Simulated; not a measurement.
# W2IF: what a guessed cell relaxes into

Aim: relax a trial structure of W2IF and see where it ends.

Computed with an electronic-structure code (DFT PBE, scalar-relativistic, plane waves, PAW, unless a step's input says otherwise).

## Step 1: The starting structure

Symmetry: P4/mmm, No. 123, tetragonal system. The conventional cell has a = 4.736 Å, b = 4.736 Å, c = 3.349 Å, α = 90.00°, β = 90.00°, γ = 90.00°. W (site symmetry mmm) has 4 I at 2.90 Å and 4 F at 2.90 Å as nearest neighbours. I (site symmetry 4/mmm) is surrounded by 8 W at 2.90 Å. Around F (site symmetry 4/mmm) lie 8 W at 2.90 Å.

As a file:

```
CELL_PARAMETERS angstrom
4.73619 0.00000 0.00000
0.00000 4.73619 0.00000
0.00000 0.00000 3.34899
ATOMIC_POSITIONS crystal
W 0.00000 0.50000 0.00000
W 0.50000 0.00000 0.00000
I 0.50000 0.50000 0.50000
F 0.00000 0.00000 0.50000
```

A structure generator made this guess: ordered mixture on the anion sites of caesium chloride (P4/mmm, No. 123). Its size is a rough estimate.

## Step 2: The guess as it stands, on a coarse mesh

Contents of input.yaml:

```yaml
crystal:
  lattice:
    - [4.73618614, 0.0, 0.0]
    - [0.0, 4.73618614, 0.0]
    - [0.0, 0.0, 3.34898934]
  atoms:
    - { symbol: W, position: [0.0, 0.5, 0.0] }
    - { symbol: W, position: [0.5, 0.0, 0.0] }
    - { symbol: I, position: [0.5, 0.5, 0.5] }
    - { symbol: F, position: [0.0, 0.0, 0.5] }
basis:
  ecutwfc: 420
kpoints:
  mp_grid: { grid: [4, 4, 6] }
hamiltonian:
  xc: pbe
scf:
  occupations: { method: gaussian, width: 0.1 }
  lower_state_search: "off"
output:
  forces: true
  stress: true
  eigenvalues: true
```

Launch:

```
> dft run input.yaml --threads 1 --pin off --max-ram 2048MiB --backend cpu --events-out ev --progress --plain --runs-dir out
```

Log (excerpt; [...] marks lines left out):

```text
[...]
SCF converged after 7 iterations
Free energy (F): -29082.078530 eV
[...]
E sigma→0 (E₀):  -29082.060361 eV
Entropy (-TS):   -0.036338 eV (-9.084 meV/atom)
Fermi energy:    14.917721 eV
[...]
--- Forces (eV/Å), atoms counted from 1 ---
  atom   1  W      0.00000000     0.00000000     0.00000000
  atom   2  W     -0.00000000     0.00000000     0.00000000
  atom   3  I      0.00000000     0.00000000     0.00000000
  atom   4  F     -0.00000000     0.00000000     0.00000000
[...]
--- Stress (GPa, compression-positive) ---
      -17.093005       0.000000       0.000000
        0.000000     -17.093005       0.000000
        0.000000       0.000000      -9.488324
  P = ⅓ Tr σ = -14.5581 GPa (-145.581 kbar)
--- Band table (eV; the first three rows and the last of 24) ---
[...]
```

Wall time 3.2 s (1 thread of Arm Neoverse V1, shared host); peak memory 0.35 GiB.

The probe gives pressure -14.6 GPa, largest force 0.00 eV/Å, gap on this mesh none (metal). A cheap, loose relaxation comes first.

## Step 3: A loose first relaxation

Edit input.yaml of step 2 so:

```diff
@@ -23 +23,6 @@
   eigenvalues: true
+relax:
+  adjacent_minimum: "off"
+  f_tol: 0.04
+  max_steps: 70
+  cell: { stress_tol: 0.4 }
```

Launch:

```
> dft run input.yaml --threads 1 --pin off --max-ram 2048MiB --backend cpu --events-out ev --progress --plain --runs-dir out
```

Log:

```text
Warning: RAYON_NUM_THREADS=1 ignored (pool sized by the plan → 1); use --threads N
Engine: dft, aarch64-unknown-linux-gnu
Pseudopotentials: kind: paw
Pseudopotential: W, paw, valence charge 14, recommended cutoff 420 eV (normal), W.paw
Pseudopotential: I, paw, valence charge 17, recommended cutoff 420 eV (normal), I.paw
Pseudopotential: F, paw, valence charge 7, recommended cutoff 420 eV (normal), F.paw
Functional definition: PBE
  parameter kappa = 0.804
  parameter beta = 0.06672455060314922
  exchange = pbe_x(kappa = kappa, mu = beta*pi^2/3)
  correlation = pbe_c(beta = beta)
Crystal: 4 atoms, lattice volume = 75.123 Å³
Basis set: ecut = 420 eV, 1459 PW (Γ), exchange–correlation on 64×64×48 points (8 copies of the dense FFT grid, shifted against one another)
Bands: 32, of which v1, the nominal top of the filled ones, is band 26 counted from 1 (25 counted from 0)
Symmetry: 16 space group operations
Space group: P4/mmm (ITA 123), of the structure as read, at distance tolerance 4.2e-5 Å
k-points: 24 of 96
Non-local potential: W, projectors of the file, l = 0: 3, l = 1: 2, l = 2: 2, l = 3: 1
Non-local potential: I, projectors of the file, l = 0: 2, l = 1: 2, l = 2: 2, l = 3: 2
Non-local potential: F, projectors of the file, l = 0: 2, l = 1: 2, l = 2: 1
PAW form: soft (Blöchl's): semilocal exchange-correlation on the pseudo side does not see the compensation charge
PAW one-centre angular grid: W, 590 points (default); XC on 64 Gauss nodes
PAW one-centre angular grid: I, 590 points (default); XC on 64 Gauss nodes
PAW one-centre angular grid: F, 110 points (default); XC on 64 Gauss nodes
Initial density: superposition of atomic densities (neutral atoms: chi_scale 0, normalization atom), corrected by the library's trained network
Initial wavefunctions: pseudopotential atomic-orbital guess
Functional: x = pbe(κ = 0.804, μ = 0.2195149727645171), c = pbe(β = 0.06672455060314922)
SCF iter   1: F=—  HF=-29082.081372 eV  |F-HF|=—  |Δ(HF+E_count)|=         —  Δρ=8.39e-3  dr2=3.08e-2  ethr=1.77e-3  ⟨swp⟩=6.2  Hψ=3500  notcnv=0
preconditioner: auto → Kerker (q_TF=auto, 2.566 Å⁻¹)  [metal: Δε(μ)=0.008 eV  Ē_g=5.940 eV  σ=0.100 eV  W_gap=0.05  n_scr=18 (ndim 8)  ℏωp=21.0 eV  f_vac=0.000  D(μ)=7.00/eV (n_scr^D=80)]
SCF iter   2: F=—  HF=-29082.079335 eV  |F-HF|=—  |Δ(HF+E_count)|=   2.04e-3  Δρ=4.72e-3  dr2=1.07e-2  ethr=5.92e-5  ⟨swp⟩=1.4  Hψ=1000  notcnv=0
SCF iter   3: F=—  HF=-29082.078542 eV  |F-HF|=—  |Δ(HF+E_count)|=   7.93e-4  Δρ=7.17e-4  dr2=5.91e-4  ethr=2.06e-5  ⟨swp⟩=2.4  Hψ=1025  notcnv=0
SCF iter   4: F=—  HF=-29082.078470 eV  |F-HF|=—  |Δ(HF+E_count)|=   7.18e-5  Δρ=2.44e-4  dr2=7.50e-5  ethr=1.14e-6  ⟨swp⟩=2.3  Hψ=1268  notcnv=0
SCF iter   5: F=—  HF=-29082.078530 eV  |F-HF|=—  |Δ(HF+E_count)|=   6.02e-5  Δρ=8.21e-5  dr2=1.01e-5  ethr=1.44e-7  ⟨swp⟩=2.3  Hψ=1293  notcnv=0
SCF iter   6: F=—  HF=-29082.078530 eV  |F-HF|=—  |Δ(HF+E_count)|=   9.37e-7  Δρ=2.11e-5  dr2=4.07e-7  ethr=1.94e-8  ⟨swp⟩=2.2  Hψ=975  notcnv=0
SCF iter   7: F=-29082.078530 eV  HF=-29082.078530 eV  |F-HF|=1.95e-9  |Δ(HF+E_count)|=   8.11e-9  Δρ=4.72e-6  dr2=1.66e-8  ethr=1.92e-10  ⟨swp⟩=7.7  Hψ=3322  notcnv=0
SCF 1 converged in 7 iterations: F = -29082.078530 eV  dr2 = 1.66e-8
relax step   1: F+E_penalty+E_count = -29082.07852957 eV  Δ(F+E_penalty+E_count) = +0.000e0 eV  max|allowed force component| = 1.814e-28 eV/Å  Δτ_max = 0.0000 Å  P = -14.558 GPa  Ω = 75.123 Å³  (7 SCF iters, dr2 threshold 1.00e-7 eV, accepted)
Crystal: 4 atoms, lattice volume = 66.302 Å³
Basis set: ecut = 420 eV, 1307 PW (Γ), exchange–correlation on 64×64×48 points (8 copies of the dense FFT grid, shifted against one another)
Initial density: handed on by an earlier stage of this run
Initial wavefunctions: those handed on with the density
iter 1 solved again at ethr=1.76e-3 eV; its pass at ethr=3.10e-3 eV (dr2=9.17e-1 eV) is discarded
SCF iter   1: F=—  HF=-29082.797736 eV  |F-HF|=—  |Δ(HF+E_count)|=         —  Δρ=3.09e-2  dr2=9.18e-1  ethr=1.76e-3  ⟨swp⟩=1.0  Hψ=4231  notcnv=0
preconditioner: auto → Kerker (q_TF=auto, 2.620 Å⁻¹)  [metal: Δε(μ)=0.020 eV  Ē_g=6.539 eV  σ=0.100 eV  W_gap=0.11  n_scr=18 (ndim 8)  ℏωp=22.3 eV  f_vac=0.000  D(μ)=4.70/eV (n_scr^D=46)]
SCF iter   2: F=—  HF=-29082.692327 eV  |F-HF|=—  |Δ(HF+E_count)|=   1.05e-1  Δρ=1.47e-2  dr2=2.95e-1  ethr=1.76e-3  ⟨swp⟩=2.0  Hψ=847  notcnv=0
SCF iter   3: F=—  HF=-29082.631376 eV  |F-HF|=—  |Δ(HF+E_count)|=   6.10e-2  Δρ=3.81e-3  dr2=2.57e-2  ethr=5.67e-4  ⟨swp⟩=2.0  Hψ=1033  notcnv=0  defer=6
SCF iter   4: F=—  HF=-29082.625318 eV  |F-HF|=—  |Δ(HF+E_count)|=   6.06e-3  Δρ=1.13e-3  dr2=9.17e-4  ethr=4.94e-5  ⟨swp⟩=2.0  Hψ=971  notcnv=0  defer=6
SCF iter   5: F=—  HF=-29082.625238 eV  |F-HF|=—  |Δ(HF+E_count)|=   8.01e-5  Δρ=2.07e-4  dr2=2.67e-5  ethr=1.76e-6  ⟨swp⟩=2.0  Hψ=1099  notcnv=0  defer=6
SCF iter   6: F=—  HF=-29082.625183 eV  |F-HF|=—  |Δ(HF+E_count)|=   5.42e-5  Δρ=4.21e-5  dr2=1.21e-6  ethr=5.14e-8  ⟨swp⟩=2.0  Hψ=1146  notcnv=0  defer=6
SCF iter   7: F=-29082.625183 eV  HF=-29082.625183 eV  |F-HF|=5.14e-8  |Δ(HF+E_count)|=   1.68e-9  Δρ=1.13e-5  dr2=1.27e-7  ethr=7.69e-10  ⟨swp⟩=8.7  Hψ=3326  notcnv=0
SCF 2 converged in 7 iterations: F = -29082.625183 eV  dr2 = 1.27e-7
relax step   2: F+E_penalty+E_count = -29082.62518342 eV  Δ(F+E_penalty+E_count) = -5.467e-1 eV  max|allowed force component| = 6.508e-30 eV/Å  Δτ_max = 0.0000 Å  P = -0.775 GPa  Ω = 66.302 Å³  energy of the carried Pulay correction = +1.192e-2 eV  (7 SCF iters, dr2 threshold 4.00e-7 eV, accepted)
Crystal: 4 atoms, lattice volume = 65.407 Å³
Basis set: ecut = 420 eV, 1283 PW (Γ), exchange–correlation on 64×64×48 points (8 copies of the dense FFT grid, shifted against one another)
iter 1 solved again at ethr=1.34e-4 eV; its pass at ethr=3.10e-3 eV (dr2=6.97e-2 eV) is discarded
SCF iter   1: F=—  HF=-29082.780936 eV  |F-HF|=—  |Δ(HF+E_count)|=         —  Δρ=7.70e-3  dr2=7.01e-2  ethr=1.34e-4  ⟨swp⟩=1.0  Hψ=4498  notcnv=0
preconditioner: auto → Kerker (q_TF=auto, 2.626 Å⁻¹)  [metal: Δε(μ)=0.021 eV  Ē_g=6.779 eV  σ=0.100 eV  W_gap=0.12  n_scr=18 (ndim 8)  ℏωp=22.5 eV  f_vac=0.000  D(μ)=6.61/eV (n_scr^D=84)]
SCF iter   2: F=—  HF=-29082.767570 eV  |F-HF|=—  |Δ(HF+E_count)|=   1.34e-2  Δρ=4.75e-3  dr2=2.92e-2  ethr=1.34e-4  ⟨swp⟩=1.0  Hψ=768  notcnv=0
SCF iter   3: F=—  HF=-29082.758053 eV  |F-HF|=—  |Δ(HF+E_count)|=   9.52e-3  Δρ=1.11e-3  dr2=5.85e-4  ethr=5.62e-5  ⟨swp⟩=2.0  Hψ=1063  notcnv=0
SCF iter   4: F=—  HF=-29082.757984 eV  |F-HF|=—  |Δ(HF+E_count)|=   6.96e-5  Δρ=1.90e-4  dr2=2.39e-5  ethr=1.13e-6  ⟨swp⟩=2.3  Hψ=1243  notcnv=0
SCF iter   5: F=—  HF=-29082.757938 eV  |F-HF|=—  |Δ(HF+E_count)|=   4.60e-5  Δρ=5.64e-5  dr2=1.94e-6  ethr=4.60e-8  ⟨swp⟩=2.2  Hψ=1032  notcnv=0
SCF iter   6: F=-29082.757938 eV  HF=-29082.757938 eV  |F-HF|=2.59e-8  |Δ(HF+E_count)|=   3.14e-7  Δρ=1.67e-5  dr2=1.44e-7  ethr=7.69e-10  ⟨swp⟩=6.7  Hψ=3304  notcnv=0
SCF 3 converged in 6 iterations: F = -29082.757938 eV  dr2 = 1.44e-7
relax step   3: F+E_penalty+E_count = -29082.75793800 eV  Δ(F+E_penalty+E_count) = -1.328e-1 eV  max|allowed force component| = 5.285e-29 eV/Å  Δτ_max = 0.0000 Å  P = +1.425 GPa  Ω = 65.407 Å³  energy of the carried Pulay correction = +1.321e-2 eV  (6 SCF iters, dr2 threshold 4.00e-7 eV, accepted)
[... from here on, the SCF cycles and remarks between the steps are left out ...]
relax step   4: F+E_penalty+E_count = -29082.88090773 eV  Δ(F+E_penalty+E_count) = -1.230e-1 eV  max|allowed force component| = 8.135e-30 eV/Å  Δτ_max = 0.0000 Å  P = +0.708 GPa  Ω = 65.896 Å³  energy of the carried Pulay correction = +1.249e-2 eV  (7 SCF iters, dr2 threshold 4.00e-7 eV, accepted)
relax step   5: F+E_penalty+E_count = -29083.10043597 eV  Δ(F+E_penalty+E_count) = -2.195e-1 eV  max|allowed force component| = 3.668e-29 eV/Å  Δτ_max = 0.0000 Å  P = +1.265 GPa  Ω = 65.731 Å³  energy of the carried Pulay correction = +1.273e-2 eV  (6 SCF iters, dr2 threshold 4.00e-7 eV, accepted)
relax step   6: F+E_penalty+E_count = -29083.34731061 eV  Δ(F+E_penalty+E_count) = -2.469e-1 eV  max|allowed force component| = 1.618e-28 eV/Å  Δτ_max = 0.0000 Å  P = +1.919 GPa  Ω = 65.415 Å³  energy of the carried Pulay correction = +1.318e-2 eV  (6 SCF iters, dr2 threshold 4.00e-7 eV, accepted)
relax step   7: F+E_penalty+E_count = -29083.50506552 eV  Δ(F+E_penalty+E_count) = -1.578e-1 eV  max|allowed force component| = 6.409e-30 eV/Å  Δτ_max = 0.0000 Å  P = +1.738 GPa  Ω = 65.401 Å³  energy of the carried Pulay correction = +1.320e-2 eV  (6 SCF iters, dr2 threshold 4.00e-7 eV, accepted)
relax step   8: F+E_penalty+E_count = -29083.52545165 eV  Δ(F+E_penalty+E_count) = -2.039e-2 eV  max|allowed force component| = 5.601e-29 eV/Å  Δτ_max = 0.0000 Å  P = +0.129 GPa  Ω = 66.044 Å³  energy of the carried Pulay correction = +1.227e-2 eV  (6 SCF iters, dr2 threshold 4.00e-7 eV, accepted)
relax step   9: F+E_penalty+E_count = -29083.52593954 eV  Δ(F+E_penalty+E_count) = -4.879e-4 eV  max|allowed force component| = 5.226e-29 eV/Å  Δτ_max = 0.0000 Å  P = -0.144 GPa  Ω = 66.136 Å³  energy of the carried Pulay correction = +1.214e-2 eV  (6 SCF iters, dr2 threshold 4.00e-7 eV, accepted)
relax step  10: F+E_penalty+E_count = -29083.67950113 eV  Δ(F+E_penalty+E_count) = -1.536e-1 eV  max|allowed force component| = 4.950e-29 eV/Å  Δτ_max = 0.0000 Å  P = +2.464 GPa  Ω = 66.136 Å³  stress off target by 7.15e0 GPa  SCF on the basis re-selected at this cell (its energy is not comparable with the rows above)  (7 SCF iters)
relax step  11: F+E_penalty+E_count = -29083.78388942 eV  Δ(F+E_penalty+E_count) = -1.044e-1 eV  max|allowed force component| = 6.311e-29 eV/Å  Δτ_max = 0.0000 Å  P = +2.445 GPa  Ω = 66.999 Å³  energy of the carried Pulay correction = -1.141e-3 eV  (6 SCF iters, dr2 threshold 4.00e-7 eV, accepted)
relax step  12: F+E_penalty+E_count = -29083.86004592 eV  Δ(F+E_penalty+E_count) = -7.616e-2 eV  max|allowed force component| = 5.680e-29 eV/Å  Δτ_max = 0.0000 Å  P = +0.133 GPa  Ω = 68.735 Å³  energy of the carried Pulay correction = -3.466e-3 eV  (6 SCF iters, dr2 threshold 4.00e-7 eV, accepted)
relax step  13: F+E_penalty+E_count = -29083.86689663 eV  Δ(F+E_penalty+E_count) = -6.851e-3 eV  max|allowed force component| = 4.635e-29 eV/Å  Δτ_max = 0.0000 Å  P = +0.977 GPa  Ω = 68.954 Å³  energy of the carried Pulay correction = -3.687e-3 eV  (6 SCF iters, dr2 threshold 4.00e-7 eV, accepted)
relax step  14: F+E_penalty+E_count = -29083.87600580 eV  Δ(F+E_penalty+E_count) = -9.109e-3 eV  max|allowed force component| = 5.640e-29 eV/Å  Δτ_max = 0.0000 Å  P = -0.321 GPa  Ω = 69.291 Å³  energy of the carried Pulay correction = -4.174e-3 eV  (6 SCF iters, dr2 threshold 4.00e-7 eV, accepted)
relax step  15: F+E_penalty+E_count = -29083.89455554 eV  Δ(F+E_penalty+E_count) = -1.855e-2 eV  max|allowed force component| = 2.643e-29 eV/Å  Δτ_max = 0.0000 Å  P = +0.049 GPa  Ω = 69.291 Å³  stress off target by 7.23e-1 GPa  SCF on the basis re-selected at this cell (its energy is not comparable with the rows above)  (6 SCF iters)
relax step  16: F+E_penalty+E_count = -29083.89565240 eV  Δ(F+E_penalty+E_count) = -1.097e-3 eV  max|allowed force component| = 6.311e-29 eV/Å  Δτ_max = 0.0000 Å  P = +0.020 GPa  Ω = 69.419 Å³  energy of the carried Pulay correction = -1.622e-4 eV  (6 SCF iters, dr2 threshold 4.00e-7 eV, accepted)
iter 1 solved again at ethr=3.81e-8 eV; its pass at ethr=3.10e-3 eV (dr2=1.98e-5 eV) is discarded
SCF iter   1: F=—  HF=-29083.895732 eV  |F-HF|=—  |Δ(HF+E_count)|=         —  Δρ=1.52e-4  dr2=3.98e-7  ethr=3.81e-8  ⟨swp⟩=3.4  Hψ=5576  notcnv=0
preconditioner: auto → Kerker (q_TF=auto, 2.600 Å⁻¹)  [metal: Δε(μ)=0.006 eV  Ē_g=7.332 eV  σ=0.100 eV  W_gap=0.04  n_scr=18 (ndim 8)  ℏωp=22.7 eV  f_vac=0.000  D(μ)=4.39/eV (n_scr^D=40)]
SCF iter   2: F=—  HF=-29083.895795 eV  |F-HF|=—  |Δ(HF+E_count)|=   6.24e-5  Δρ=7.72e-5  dr2=1.02e-7  ethr=7.66e-10  ⟨swp⟩=2.0  Hψ=1103  notcnv=0
iter 3 did not close the SCF: its close was put off for the readings that it lacked (scf_convergence_deferred on its scf_iter line)
SCF iter   3: F=-29083.895813 eV  HF=-29083.895813 eV  |F-HF|=7.68e-10  |Δ(HF+E_count)|=   1.82e-5  Δρ=1.32e-6  dr2=9.32e-10  ethr=1.97e-10  ⟨swp⟩=2.0  Hψ=1005  notcnv=0
iter 4 did not close the SCF: its close was put off for the readings that it lacked (scf_convergence_deferred on its scf_iter line)
SCF iter   4: F=-29083.895813 eV  HF=-29083.895813 eV  |F-HF|=1.46e-10  |Δ(HF+E_count)|=   1.26e-9  Δρ=5.26e-7  dr2=3.18e-10  ethr=1.79e-12  ⟨swp⟩=2.4  Hψ=1329  notcnv=0
iter 5 did not close the SCF: its close was put off for the readings that it lacked (scf_convergence_deferred on its scf_iter line)
SCF iter   5: F=-29083.895813 eV  HF=-29083.895813 eV  |F-HF|=2.55e-11  |Δ(HF+E_count)|=  3.64e-12  Δρ=1.44e-7  dr2=2.72e-11  ethr=1.00e-12  ⟨swp⟩=1.1  Hψ=771  notcnv=0
SCF iter   6: F=-29083.895813 eV  HF=-29083.895813 eV  |F-HF|=3.64e-12  |Δ(HF+E_count)|=  7.28e-12  Δρ=2.97e-8  dr2=5.34e-13  ethr=1.00e-12  ⟨swp⟩=2.6  Hψ=2114  notcnv=0
SCF 17 converged in 6 iterations: F = -29083.895813 eV  dr2 = 5.34e-13
relax step  17: F+E_penalty+E_count = -29083.89581304 eV  Δ(F+E_penalty+E_count) = -1.606e-4 eV  max|allowed force component| = 5.601e-29 eV/Å  Δτ_max = 0.0000 Å  P = +0.020 GPa  Ω = 69.419 Å³  stress off target by 8.40e-2 GPa  SCF on the basis re-selected at this cell (its energy is not comparable with the rows above)  (6 SCF iters)
basis re-selected at this cell: Δ(F+E_penalty+E_count) = -1.606e-4 eV, ΔP = +0.000 GPa vs the last step (what re-selecting the basis moved, of the pressure what is left beyond the Pulay correction that the steps carried, after the strain that the cell walked since its last selection, with what the two solves' SCF thresholds leave and, on support functions, any second-order correction that the steps lacked; it is no measure of the basis error at this ecutwfc). This SCF's stress stands 8.40e-2 GPa from its target on what of the cell is left free (relax.cell.stress_tol is 4.00e-1 GPa) and its largest allowed force component is 5.60e-29 eV/Å (relax.f_tol is 4.00e-2 eV/Å): within both
SCF converged after 6 iterations
Free energy (F): -29083.895813 eV
Harris-Foulkes:  -29083.895813 eV  (|F-HF|=3.64e-12)
Internal energy: -29083.873876 eV  (E = F + TS)
E sigma→0 (E₀):  -29083.884845 eV
Entropy (-TS):   -0.021937 eV (-5.484 meV/atom)
Fermi energy:    15.865490 eV
--- Per-component energies (eV) ---
  E_band       = -544.970471
  E_kinetic    = 1292.171153
  E_local      = -3284.543103  (includes V_loc(G=0)·N_el)
  E_nonlocal   = -11.937054
  E_hartree    = 1446.478640
  E_xc         = -737.974330
  E_vxc        = -703.785434  (∫ρ·V_xc dr)
  E_paw        = -22140.567546  (= ΣΔE_a)
  E_vpaw       = -729.835277  (= ΣTr[D̂ρ^β])
  E_aug_tail   = 0.001953  (compensation charges beyond the density's cutoff)
  E_ewald      = -5647.503589
  E_smearing   = -0.021937  (= −TS)
  E_closure    = -0.000000  (closes the sum)
  Σ components = -29083.895813   (vs F -29083.895813, Δ=0.00e0)
--- Forces (eV/Å), atoms counted from 1 ---
  atom   1  W      0.00000000    -0.00000000     0.00000000
  atom   2  W      0.00000000     0.00000000     0.00000000
  atom   3  I      0.00000000    -0.00000000     0.00000000
  atom   4  F      0.00000000    -0.00000000     0.00000000
  max |Σ_I F_I| component: 7.89e-29 eV/Å
--- Stress (GPa, compression-positive) ---
       -0.012072       0.000000       0.000000
        0.000000      -0.012072       0.000000
        0.000000       0.000000       0.083969
  P = ⅓ Tr σ = 0.0199 GPa (0.199 kbar)
--- Band table (eV; the first three rows and the last of 24) ---
  k-point 0: bands = ["-58.2535", "-58.1343", "-31.0115", "-30.9875", "-30.9875", "-30.9322", "-30.9245", "-22.7326", "-22.7326", "-22.7186", "-22.5227", "-21.9512", "-21.9512", "-6.4359", "1.0551", "10.0675", "10.3888", "10.6358", "10.6358", "11.7530", "12.4131", "12.7022", "13.8699", "13.8699", "14.7068", "14.7068", "15.1567", "16.2771", "17.8608", "17.8608", "20.0389", "22.3152"]
  k-point 1: bands = ["-58.2535", "-58.1343", "-31.0115", "-30.9876", "-30.9876", "-30.9323", "-30.9245", "-22.7324", "-22.7324", "-22.7197", "-22.5229", "-21.9512", "-21.9512", "-6.4286", "1.1544", "8.7065", "10.4442", "10.4442", "11.2288", "11.5421", "12.4174", "13.4053", "13.8076", "13.8076", "15.2065", "15.2065", "15.4052", "16.8817", "17.9817", "17.9817", "20.0385", "22.3154"]
  k-point 2: bands = ["-58.2535", "-58.1343", "-31.0115", "-30.9878", "-30.9878", "-30.9324", "-30.9245", "-22.7318", "-22.7318", "-22.7220", "-22.5233", "-21.9510", "-21.9510", "-6.4141", "1.3765", "7.4971", "10.1293", "10.1293", "10.7119", "12.3066", "12.4259", "13.7127", "13.7127", "14.2413", "16.0630", "16.2301", "16.2301", "18.3408", "18.3408", "18.6033", "20.0375", "20.5871"]
  k-point 23: bands = ["-58.1933", "-58.1933", "-31.0102", "-30.9880", "-30.9880", "-30.9286", "-30.9257", "-22.8782", "-22.8152", "-22.6192", "-22.6192", "-21.8943", "-21.8514", "-6.3042", "1.5685", "9.0756", "9.0756", "10.4890", "11.5550", "12.1559", "12.1559", "13.4947", "14.6491", "14.7765", "14.7765", "15.2237", "15.2237", "16.9331", "16.9331", "18.0925", "18.6115", "18.9635"]
--- Relaxed structure (14 steps of the walk, 14 accepted, 3 SCFs on fresh bases) ---
  F+E_penalty+E_count = -29083.89581304 eV   max|allowed force component| = 5.601e-29 eV/Å   (the final SCF, on the basis selected at the relaxed cell)
  cell:  # Å, volume = 69.4187 Å³
    - [3.865886661338177, 3.6209869764730676e-33, 0.0]
    - [6.215126899916459e-33, 3.865886661338177, 0.0]
    - [0.0, 0.0, 4.644922271982298]
  atoms:
    - { symbol: W, position: [1.7776767021457452e-33, 0.5000000000000001, 0.0] }
    - { symbol: W, position: [0.5000000000000001, 2.3914016118131096e-34, 0.0] }
    - { symbol: I, position: [0.5000000000000001, 0.5000000000000001, 0.5] }
    - { symbol: F, position: [-3.643789993290291e-34, -7.914419482470151e-35, 0.5] }
```

Wall time 59 s (1 thread of Arm Neoverse V1, shared host); peak memory 0.37 GiB.

Step by step:

| step | E - E(step 1) (eV/cell) | largest force component (eV/Å) | pressure (GPa) | volume (Å³) |
| --- | --- | --- | --- | --- |
| 1 | 0.0000 | 0.0000 | -14.56 | 75.12 |
| 2 | -0.5467 | 0.0000 | -0.77 | 66.30 |
| 3 | -0.6794 | 0.0000 | 1.43 | 65.41 |
| 4 | -0.8024 | 0.0000 | 0.71 | 65.90 |
| 5 | -1.0219 | 0.0000 | 1.26 | 65.73 |
| 6 | -1.2688 | 0.0000 | 1.92 | 65.41 |
| 7 | -1.4265 | 0.0000 | 1.74 | 65.40 |
| 8 | -1.4469 | 0.0000 | 0.13 | 66.04 |
| 9 | -1.4474 | 0.0000 | -0.14 | 66.14 |
| 10 | -1.6010 | 0.0000 | 2.46 | 66.14 |
| 11 | -1.7054 | 0.0000 | 2.45 | 67.00 |
| 12 | -1.7815 | 0.0000 | 0.13 | 68.73 |
| 13 | -1.7884 | 0.0000 | 0.98 | 68.95 |
| 14 | -1.7975 | 0.0000 | -0.32 | 69.29 |
| 15 | -1.8160 | 0.0000 | 0.05 | 69.29 |
| 16 | -1.8171 | 0.0000 | 0.02 | 69.42 |
| 17 | -1.8173 | 0.0000 | 0.02 | 69.42 |

Step 1 is the start. Steps 10, 15, 17 each repeat the geometry before them on a plane-wave basis chosen anew, so the energy can jump there without any move.

|  | before | after | change |
| --- | --- | --- | --- |
| a (Å) | 4.736 | 3.866 | -18.4 % |
| b (Å) | 4.736 | 3.866 | -18.4 % |
| c (Å) | 3.349 | 4.645 | +38.7 % |
| volume (Å³/atom) | 18.78 | 17.35 | -7.6 % |
| shortest distance (Å) | 2.900 | 2.734 | -5.7 % |
| space group (0.01 Å) | P4/mmm | P4/mmm | same |

The run keeps the 16 symmetry operations of the start, so it could not have lowered the symmetry.

(Continued in part 2 of 2.)
